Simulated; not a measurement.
# MoSe: a scan of the volume

The task, for MoSe: follow energy and moments against volume.

Method: DFT PBE, scalar-relativistic, plane waves, PAW.

### Step 1. Starting point

The structure is cubic, space group F-43m (No. 216). Conventional cell: a = 5.679 Å, b = 5.679 Å, c = 5.679 Å, α = 90.00°, β = 90.00°, γ = 90.00°. Mo (site symmetry -43m) has 4 Se at 2.46 Å as nearest neighbours. Se (site symmetry -43m) has 4 Mo at 2.46 Å as nearest neighbours.

Coordinates:

```xyz
2
Lattice="0.0000 2.8393 2.8393 2.8393 0.0000 2.8393 2.8393 2.8393 0.0000" Properties=species:S:1:pos:R:3 pbc="T T T"
Mo    0.0000    0.0000    0.0000
Se    1.4196    1.4196    1.4196
```

It is the result of an earlier relaxation at this level (volume 22.89 Å³/atom; gap on the mesh: none (metal), site moments up to 0.8 μB).

This is a hypothetical structure, made by putting the elements on a prototype's sites.

### Step 2. V/V0 = 0.8, start: ferromagnetic

File input.yaml:

```yaml
crystal:
  lattice:
    - [0.0, 2.6357642535, 2.6357642535]
    - [2.6357642535, 0.0, 2.6357642535]
    - [2.6357642535, 2.6357642535, 0.0]
  atoms:
    - { symbol: Mo, position: [0.0, 0.0, 0.0], spin: 2.0 }
    - { symbol: Se, position: [0.25, 0.25, 0.25] }
basis:
  ecutwfc: 420
kpoints:
  mp_grid: { grid: [12, 12, 12] }
hamiltonian:
  xc: pbe
scf:
  occupations: { method: gaussian, width: 0.1 }
  lower_state_search: "off"
output:
  forces: true
  stress: true
  eigenvalues: true
  populations: true
magnetization:
  spin_polarized: true
```

Launch:

```
$ dft run input.yaml --threads 1 --pin off --max-ram 2560MiB --backend cpu --events-out ev --progress --plain --runs-dir out
```

The program printed, shortened:

```text
Warning: RAYON_NUM_THREADS=1 ignored (pool sized by the plan → 1); use --threads N
[...]
Pseudopotentials: kind: paw
Pseudopotential: Mo, paw, valence charge 14, recommended cutoff 420 eV (normal), Mo.paw
Pseudopotential: Se, paw, valence charge 16, recommended cutoff 420 eV (normal), Se.paw
Functional definition: PBE
[...]
Crystal: 2 atoms, lattice volume = 36.623 Å³
Basis set: ecut = 420 eV, 725 PW (Γ), exchange–correlation on 50×50×50 points (8 copies of the dense FFT grid, shifted against one another)
Bands: 20, of which v1, the nominal top of the filled ones, is band 15 counted from 1 (14 counted from 0)
Symmetry: 24 space group operations
Space group: F-43m (ITA 216), of the structure as read, at distance tolerance 3.3e-5 Å
Magnetic group: BNS 216.74 (UNI 1576), of the structure as read, at distance tolerance 3.3e-5 Å
[...]
WARN: the starting moments were not kept: the SCF closed with an absolute magnetisation of 1.9e-6 μB, where they sum to 2 μB in size (1 site). That is at most 0.1 of that sum. Measured as dr2_m measures the in/out step, that magnetisation stands 1.1e-12 eV from none, at or under the [...]
Free energy (F): -10423.363190 eV
[...]
E sigma→0 (E₀):  -10423.358892 eV
Entropy (-TS):   -0.008595 eV (-4.298 meV/atom)
Fermi energy:    15.491669 eV
[...]
--- Forces (eV/Å), atoms counted from 1 ---
  atom   1  Mo     0.00000000    -0.00000000     0.00000000
  atom   2  Se    -0.00000000     0.00000000     0.00000000
[...]
--- Stress (GPa, compression-positive) ---
       35.622488      -0.000000       0.000000
        0.000000      35.622488      -0.000000
       -0.000000      -0.000000      35.622488
  P = ⅓ Tr σ = 35.6225 GPa (356.225 kbar)
--- Band table (eV; the first three rows and the last of 144) ---
  k-point 0 ↑: bands = ["-45.0684", "-33.4729", "-33.4729", "-33.4729", "-33.4475", "-33.4475", "-19.3022", "-19.3022", "-19.3022", "-0.2300", "9.7132", "9.7132", "9.7132", "14.6974", "14.6974", "17.3382", "20.8937", "20.8937", "20.8937", "24.5599"]
[...]
--- Löwdin populations: 2 sites ---
  site symbol       q [e]    m [muB]
     0     Mo     14.1825    -0.0000
     1     Se     15.6661     0.0000
  spilling = 0.005047 (of n_electrons = 30.000000)
```

Run time: 19 s. Hardware: 1 thread of Intel Xeon at 2.70GHz, shared host; peak memory 0.43 GiB.

This run gives -5211.6794 eV/atom at zero smearing, pressure 35.62 GPa and no gap on the mesh. The moments have vanished. The log warns that the starting moments were lost.

### Step 3. V/V0 = 0.86, start: ferromagnetic

Changes to input.yaml since step 2:

```diff
@@ -2,5 +2,5 @@
   lattice:
-    - [0.0, 2.6357642535, 2.6357642535]
-    - [2.6357642535, 0.0, 2.6357642535]
-    - [2.6357642535, 2.6357642535, 0.0]
+    - [0.0, 2.7000763932, 2.7000763932]
+    - [2.7000763932, 0.0, 2.7000763932]
+    - [2.7000763932, 2.7000763932, 0.0]
   atoms:
```

Launch:

```
$ dft run input.yaml --threads 1 --pin off --max-ram 2560MiB --backend cpu --events-out ev --progress --plain --runs-dir out
```

The program printed, shortened:

```text
Warning: RAYON_NUM_THREADS=1 ignored (pool sized by the plan → 1); use --threads N
[...]
[... 4 set-up lines as earlier in the session ...]
[...]
Crystal: 2 atoms, lattice volume = 39.369 Å³
Basis set: ecut = 420 eV, 749 PW (Γ), exchange–correlation on 54×54×54 points (8 copies of the dense FFT grid, shifted against one another)
[...]
WARN: the starting moments were not kept: the SCF closed with an absolute magnetisation of 8.2e-6 μB, where they sum to 2 μB in size (1 site). That is at most 0.1 of that sum. Measured as dr2_m measures the in/out step, that magnetisation stands 1.9e-11 eV from none, at or under the [...]
--- Stress (GPa, compression-positive) ---
       19.754974       0.000000      -0.000000
        0.000000      19.754974      -0.000000
       -0.000000      -0.000000      19.754974
  P = ⅓ Tr σ = 19.7550 GPa (197.550 kbar)
--- Band table (eV; the first three rows and the last of 144) ---
  k-point 0 ↑: bands = ["-46.4790", "-34.7157", "-34.7157", "-34.7157", "-34.6961", "-34.6961", "-20.6798", "-20.6798", "-20.6798", "-1.2243", "8.6956", "8.6956", "8.6956", "13.4591", "13.4591", "15.7990", "19.1761", "19.1761", "19.1761", "22.6582"]
[...]
--- Löwdin populations: 2 sites ---
  site symbol       q [e]    m [muB]
     0     Mo     14.1051    -0.0000
     1     Se     15.7468     0.0000
  spilling = 0.004938 (of n_electrons = 30.000000)
```

It took 21 s on 1 thread of Intel Xeon at 2.70GHz, shared host; peak memory 0.44 GiB.

This run gives -5211.9125 eV/atom at zero smearing, pressure 19.75 GPa and no gap on the mesh. The moments have vanished. The log warns that the starting moments were lost.

### Step 4. V/V0 = 0.92, start: ferromagnetic

Changes to input.yaml since step 3:

```diff
@@ -2,5 +2,5 @@
   lattice:
-    - [0.0, 2.7000763932, 2.7000763932]
-    - [2.7000763932, 0.0, 2.7000763932]
-    - [2.7000763932, 2.7000763932, 0.0]
+    - [0.0, 2.761462673, 2.761462673]
+    - [2.761462673, 0.0, 2.761462673]
+    - [2.761462673, 2.761462673, 0.0]
   atoms:
```

Launch:

```
$ dft run input.yaml --threads 1 --pin off --max-ram 2560MiB --backend cpu --events-out ev --progress --plain --runs-dir out
```

The program printed, shortened:

```text
Warning: RAYON_NUM_THREADS=1 ignored (pool sized by the plan → 1); use --threads N
[...]
[... 4 set-up lines as earlier in the session ...]
[...]
Crystal: 2 atoms, lattice volume = 42.116 Å³
Basis set: ecut = 420 eV, 869 PW (Γ), exchange–correlation on 54×54×54 points (8 copies of the dense FFT grid, shifted against one another)
[...]
WARN: the starting moments were not kept: the SCF closed with an absolute magnetisation of 3.2e-6 μB, where they sum to 2 μB in size (1 site). That is at most 0.1 of that sum. Measured as dr2_m measures the in/out step, that magnetisation stands 2.2e-12 eV from none, at or under the [...]
--- Stress (GPa, compression-positive) ---
        8.481259      -0.000000       0.000000
       -0.000000       8.481259      -0.000000
        0.000000      -0.000000       8.481259
  P = ⅓ Tr σ = 8.4813 GPa (84.813 kbar)
--- Band table (eV; the first three rows and the last of 144) ---
  k-point 0 ↑: bands = ["-47.7202", "-35.8097", "-35.8097", "-35.8097", "-35.7945", "-35.7945", "-21.8926", "-21.8926", "-21.8926", "-2.0873", "7.8092", "7.8092", "7.8092", "12.3688", "12.3688", "14.4434", "17.6345", "17.6345", "17.6345", "21.0414"]
[...]
--- Löwdin populations: 2 sites ---
  site symbol       q [e]    m [muB]
     0     Mo     14.0376     0.0000
     1     Se     15.8178    -0.0000
  spilling = 0.004821 (of n_electrons = 30.000000)
```

Run time: 74 s. Hardware: 1 thread of Intel Xeon at 2.70GHz, shared host; peak memory 0.59 GiB.

This run gives -5212.0304 eV/atom at zero smearing, pressure 8.48 GPa and no gap on the mesh. The moments have vanished. The log warns that the starting moments were lost.

### Step 5. V/V0 = 0.96, start: ferromagnetic

Changes to input.yaml since step 4:

```diff
@@ -2,5 +2,5 @@
   lattice:
-    - [0.0, 2.761462673, 2.761462673]
-    - [2.761462673, 0.0, 2.761462673]
-    - [2.761462673, 2.761462673, 0.0]
+    - [0.0, 2.8009174703, 2.8009174703]
+    - [2.8009174703, 0.0, 2.8009174703]
+    - [2.8009174703, 2.8009174703, 0.0]
   atoms:
```

Launch:

```
$ dft run input.yaml --threads 1 --pin off --max-ram 2560MiB --backend cpu --events-out ev --progress --plain --runs-dir out
```

The program printed:

```text
Warning: RAYON_NUM_THREADS=1 ignored (pool sized by the plan → 1); use --threads N
Engine: dft, x86_64-unknown-linux-gnu
[... 4 set-up lines as earlier in the session ...]
  parameter kappa = 0.804
  parameter beta = 0.06672455060314922
  exchange = pbe_x(kappa = kappa, mu = beta*pi^2/3)
  correlation = pbe_c(beta = beta)
Crystal: 2 atoms, lattice volume = 43.947 Å³
Basis set: ecut = 420 eV, 869 PW (Γ), exchange–correlation on 54×54×54 points (8 copies of the dense FFT grid, shifted against one another)
Bands: 20, of which v1, the nominal top of the filled ones, is band 15 counted from 1 (14 counted from 0)
[... 1 set-up line as earlier in the session ...]
Space group: F-43m (ITA 216), of the structure as read, at distance tolerance 3.5e-5 Å
Magnetic group: BNS 216.74 (UNI 1576), of the structure as read, at distance tolerance 3.5e-5 Å
k-points: 72 of 1728 (time reversal used)
Non-local potential: Mo, projectors of the file, l = 0: 3, l = 1: 2, l = 2: 2, l = 3: 1
Non-local potential: Se, projectors of the file, l = 0: 2, l = 1: 2, l = 2: 3, l = 3: 1
PAW form: soft (Blöchl's): semilocal exchange-correlation on the pseudo side does not see the compensation charge
PAW one-centre angular grid: Mo, 590 points (default); XC on 64 Gauss nodes
PAW one-centre angular grid: Se, 590 points (default); XC on 64 Gauss nodes
Initial density: superposition of atomic densities (chi_scale 0.1, normalization cell)
Starting moments: Σ|m| = 2 μB on 1 of 2 sites
Initial wavefunctions: pseudopotential atomic-orbital guess
Functional: x = pbe(κ = 0.804, μ = 0.2195149727645171), c = pbe(β = 0.06672455060314922)
SCF iter   1: F=—  HF=-10424.275687 eV  |F-HF|=—  |Δ(HF+E_count)|=         —  Δρ=5.86e-2 (↑5.86e-2 ↓3.06e-2)  dr2=1.59e0  dr2_m=6.00e-1  M=1.348 μB ∫|m|=1.399 μB  β_m=0.30  ethr=3.10e-3  ⟨swp⟩=5.5  Hψ=12940  notcnv=0
preconditioner: auto → Kerker (q_TF=auto, 2.560 Å⁻¹)  [metal: Δε(μ)=0.024 eV  Ē_g=9.017 eV  σ=0.100 eV  W_gap=0.13  n_scr=14 (ndim 8)  ℏωp=19.4 eV  f_vac=0.000  D(μ)=2.00/eV (n_scr^D=14)]
spin=Collinear: Kerker preconditioning applied to the charge; magnetization (m = ρ↑ − ρ↓) channel mixes plain (no charge-response kernel on spin).
SCF iter   2: F=—  HF=-10424.128743 eV  |F-HF|=—  |Δ(HF+E_count)|=   1.47e-1  Δρ=3.96e-2 (↑3.96e-2 ↓2.43e-2)  dr2=5.84e-1  dr2_m=3.13e-1  M=1.303 μB ∫|m|=1.362 μB  β_m=0.30  ethr=3.10e-3  ⟨swp⟩=2.0  Hψ=4587  notcnv=0  defer=77
SCF iter   3: F=—  HF=-10424.065808 eV  |F-HF|=—  |Δ(HF+E_count)|=   6.29e-2  Δρ=2.27e-2 (↑1.93e-2 ↓2.27e-2)  dr2=4.67e-2  dr2_m=1.61e-1  M=1.236 μB ∫|m|=1.309 μB  β_m=0.30  ethr=1.95e-3  ⟨swp⟩=2.0  Hψ=4093  notcnv=0  defer=88
SCF iter   4: F=—  HF=-10424.095460 eV  |F-HF|=—  |Δ(HF+E_count)|=   2.97e-2  Δρ=1.62e-2 (↑1.62e-2 ↓1.42e-2)  dr2=9.47e-3  dr2_m=9.15e-2  M=1.216 μB ∫|m|=1.284 μB  β_m=0.30  ethr=1.56e-4  ⟨swp⟩=2.1  Hψ=6437  notcnv=0  defer=85
SCF iter   5: F=—  HF=-10424.109155 eV  |F-HF|=—  |Δ(HF+E_count)|=   1.37e-2  Δρ=1.14e-2 (↑1.13e-2 ↓1.14e-2)  dr2=1.44e-3  dr2_m=5.17e-2  M=1.185 μB ∫|m|=1.253 μB  β_m=0.30  ethr=3.16e-5  ⟨swp⟩=2.4  Hψ=4479  notcnv=0  defer=85
SCF iter   6: F=—  HF=-10424.118895 eV  |F-HF|=—  |Δ(HF+E_count)|=   9.74e-3  Δρ=8.92e-3 (↑8.92e-3 ↓8.26e-3)  dr2=3.81e-4  dr2_m=2.97e-2  M=1.166 μB ∫|m|=1.232 μB  β_m=0.30  ethr=4.82e-6  ⟨swp⟩=2.0  Hψ=4951  notcnv=0  defer=85
SCF iter   7: F=—  HF=-10424.124272 eV  |F-HF|=—  |Δ(HF+E_count)|=   5.38e-3  Δρ=6.62e-3 (↑6.43e-3 ↓6.62e-3)  dr2=9.11e-5  dr2_m=1.71e-2  M=1.147 μB ∫|m|=1.213 μB  β_m=0.30  ethr=1.27e-6  ⟨swp⟩=2.0  Hψ=4912  notcnv=0  defer=85
Mixer restart at iter 7: flushing history
spin-set hold released at iteration 7 (site moments contracting): the magnetisation degrees of freedom join the quasi-Newton model from the next iteration; the mixer history was flushed
SCF iter   8: F=—  HF=-10424.127526 eV  |F-HF|=—  |Δ(HF+E_count)|=   3.25e-3  Δρ=5.02e-3 (↑4.97e-3 ↓5.02e-3)  dr2=3.30e-5  dr2_m=1.00e-2  M=1.132 μB ∫|m|=1.197 μB  β_m=0.65  ethr=3.04e-7  ⟨swp⟩=2.0  Hψ=4992  notcnv=0  defer=85
SCF iter   9: F=—  HF=-10424.132684 eV  |F-HF|=—  |Δ(HF+E_count)|=   5.16e-3  Δρ=6.08e-4 (↑4.71e-4 ↓6.08e-4)  dr2=3.09e-5  dr2_m=1.15e-4  M=1.077 μB ∫|m|=1.136 μB  β_m=0.69  ethr=1.10e-7  ⟨swp⟩=3.0  Hψ=6297  notcnv=0  defer=85
SCF iter  10: F=—  HF=-10424.132818 eV  |F-HF|=—  |Δ(HF+E_count)|=   1.34e-4  Δρ=3.52e-4 (↑3.21e-4 ↓3.52e-4)  dr2=6.18e-6  dr2_m=4.48e-5  M=1.067 μB ∫|m|=1.124 μB  β_m=0.85  ethr=1.03e-7  ⟨swp⟩=2.0  Hψ=4893  notcnv=0  defer=85
SCF iter  11: F=—  HF=-10424.132902 eV  |F-HF|=—  |Δ(HF+E_count)|=   8.39e-5  Δρ=1.56e-4 (↑1.14e-4 ↓1.56e-4)  dr2=2.61e-6  dr2_m=7.11e-6  M=1.051 μB ∫|m|=1.106 μB  β_m=0.92  ethr=2.06e-8  ⟨swp⟩=2.0  Hψ=4995  notcnv=0  defer=85
SCF iter  12: F=—  HF=-10424.132919 eV  |F-HF|=—  |Δ(HF+E_count)|=   1.72e-5  Δρ=6.59e-5 (↑5.12e-5 ↓6.59e-5)  dr2=5.20e-7  dr2_m=1.32e-6  M=1.044 μB ∫|m|=1.098 μB  β_m=0.96  ethr=8.70e-9  ⟨swp⟩=2.0  Hψ=4991  notcnv=0  defer=85
iter 13 did not close the SCF: its close was put off for a magnetic moment that had not settled (scf_convergence_deferred on its scf_iter line)
SCF iter  13: F=-10424.132923 eV  HF=-10424.132923 eV  |F-HF|=2.59e-8  |Δ(HF+E_count)|=   3.66e-6  Δρ=8.69e-6 (↑6.28e-6 ↓8.69e-6)  dr2=4.58e-8  dr2_m=1.76e-8  M=1.040 μB ∫|m|=1.093 μB  β_m=0.98  ethr=3.33e-10  ⟨swp⟩=6.2  Hψ=14117  notcnv=0
iter 14 did not close the SCF: its close was put off for a magnetic moment that had not settled (scf_convergence_deferred on its scf_iter line)
SCF iter  14: F=-10424.132923 eV  HF=-10424.132923 eV  |F-HF|=5.74e-9  |Δ(HF+E_count)|=   6.09e-8  Δρ=2.85e-6 (↑2.85e-6 ↓2.44e-6)  dr2=1.43e-8  dr2_m=9.83e-10  M=1.041 μB ∫|m|=1.094 μB  β_m=0.99  ethr=1.53e-10  ⟨swp⟩=2.0  Hψ=10116  notcnv=0
SCF iter  15: F=-10424.132923 eV  HF=-10424.132923 eV  |F-HF|=7.48e-10  |Δ(HF+E_count)|=   8.21e-9  Δρ=1.15e-6 (↑1.15e-6 ↓1.08e-6)  dr2=3.40e-9  dr2_m=1.09e-10  M=1.041 μB ∫|m|=1.094 μB  ethr=4.77e-11  ⟨swp⟩=1.6  Hψ=8845  notcnv=0
SCF 1 converged in 15 iterations: F = -10424.132923 eV  dr2 = 3.40e-9
SCF converged after 15 iterations
Magnetization: 1.0407 μB (15.5203 up, 14.4797 down)
Absolute magnetization: 1.0924 μB (∫|ρ↑−ρ↓|, with the PAW one-centre terms)
Spin contamination: 0.0131 ħ² per cell (⟨S²⟩ above its minimum at these occupations)
Per-site moments (μB) at R_I (Å): [(0.7212942727718078, 1.0005870943131714), (-0.0076164429157176165, 1.0005870943131714)]
Free energy (F): -10424.132923 eV
Harris-Foulkes:  -10424.132923 eV  (|F-HF|=7.48e-10)
Internal energy: -10424.120439 eV  (E = F + TS)
E sigma→0 (E₀):  -10424.126681 eV
Entropy (-TS):   -0.012484 eV (-6.242 meV/atom)
Fermi energy:    12.282145 eV
--- Per-component energies (eV) ---
  E_band       = -511.032162
  E_kinetic    = 562.876949
  E_local      = -3651.883803  (includes V_loc(G=0)·N_el)
  E_nonlocal   = -448.326674
  E_hartree    = 1640.470005
  E_xc         = -287.107048
  E_vxc        = -326.488327  (∫ρ·V_xc dr)
  E_paw        = -5114.875378  (= ΣΔE_a)
  E_vpaw       = 71.849476  (= ΣTr[D̂ρ^β])
  E_aug_tail   = -0.000549  (compensation charges beyond the density's cutoff)
  E_ewald      = -3125.273942
  E_smearing   = -0.012484  (= −TS)
  E_closure    = -0.000000  (closes the sum)
  Σ components = -10424.132923   (vs F -10424.132923, Δ=0.00e0)
--- Forces (eV/Å), atoms counted from 1 ---
  atom   1  Mo     0.00000000    -0.00000000     0.00000000
  atom   2  Se    -0.00000000     0.00000000     0.00000000
  max |Σ_I F_I| component: 9.02e-17 eV/Å
--- Stress (GPa, compression-positive) ---
        4.388096      -0.000000       0.000000
       -0.000000       4.388096      -0.000000
        0.000000      -0.000000       4.388096
  P = ⅓ Tr σ = 4.3881 GPa (43.881 kbar)
--- Band table (eV; the first three rows and the last of 144) ---
  k-point 0 ↑: bands = ["-48.7931", "-36.4387", "-36.4387", "-36.4387", "-36.4246", "-36.4246", "-22.9761", "-22.9761", "-22.9761", "-2.6138", "7.1725", "7.1725", "7.1725", "11.2609", "11.2609", "13.5435", "16.5542", "16.5542", "16.5542", "19.9182"]
  k-point 1 ↑: bands = ["-48.7929", "-36.4386", "-36.4386", "-36.4384", "-36.4246", "-36.4246", "-22.9809", "-22.9768", "-22.9768", "-2.5690", "7.0839", "7.2045", "7.2045", "11.2361", "11.2361", "13.7754", "16.2640", "16.4998", "16.4998", "19.6181"]
  k-point 2 ↑: bands = ["-48.7924", "-36.4385", "-36.4385", "-36.4378", "-36.4246", "-36.4246", "-22.9939", "-22.9788", "-22.9788", "-2.4456", "6.8822", "7.2885", "7.2885", "11.1959", "11.1959", "14.2431", "15.6405", "16.2774", "16.2774", "19.0475"]
  k-point 71 ↓: bands = ["-48.2180", "-36.4400", "-36.4398", "-36.4368", "-36.4287", "-36.4284", "-22.4060", "-22.3782", "-22.3681", "-1.6789", "7.0228", "7.4207", "8.4885", "10.7328", "11.8118", "12.9757", "13.5494", "14.8264", "19.5862", "20.4920"]
--- Löwdin populations: 2 sites ---
  site symbol       q [e]    m [muB]
     0     Mo     13.9540     1.0554
     1     Se     15.8933    -0.0346
  spilling = 0.005087 (of n_electrons = 30.000000)
```

Run time: 20 s. Hardware: 1 thread of Intel Xeon at 2.70GHz, shared host; peak memory 0.45 GiB.

This run gives -5212.0633 eV/atom at zero smearing, pressure 4.39 GPa and no gap on the mesh. Site moments in spheres: Mo +0.72 μB; cell moment 1.04 μB.

(Part 1 of 3 ends here.)
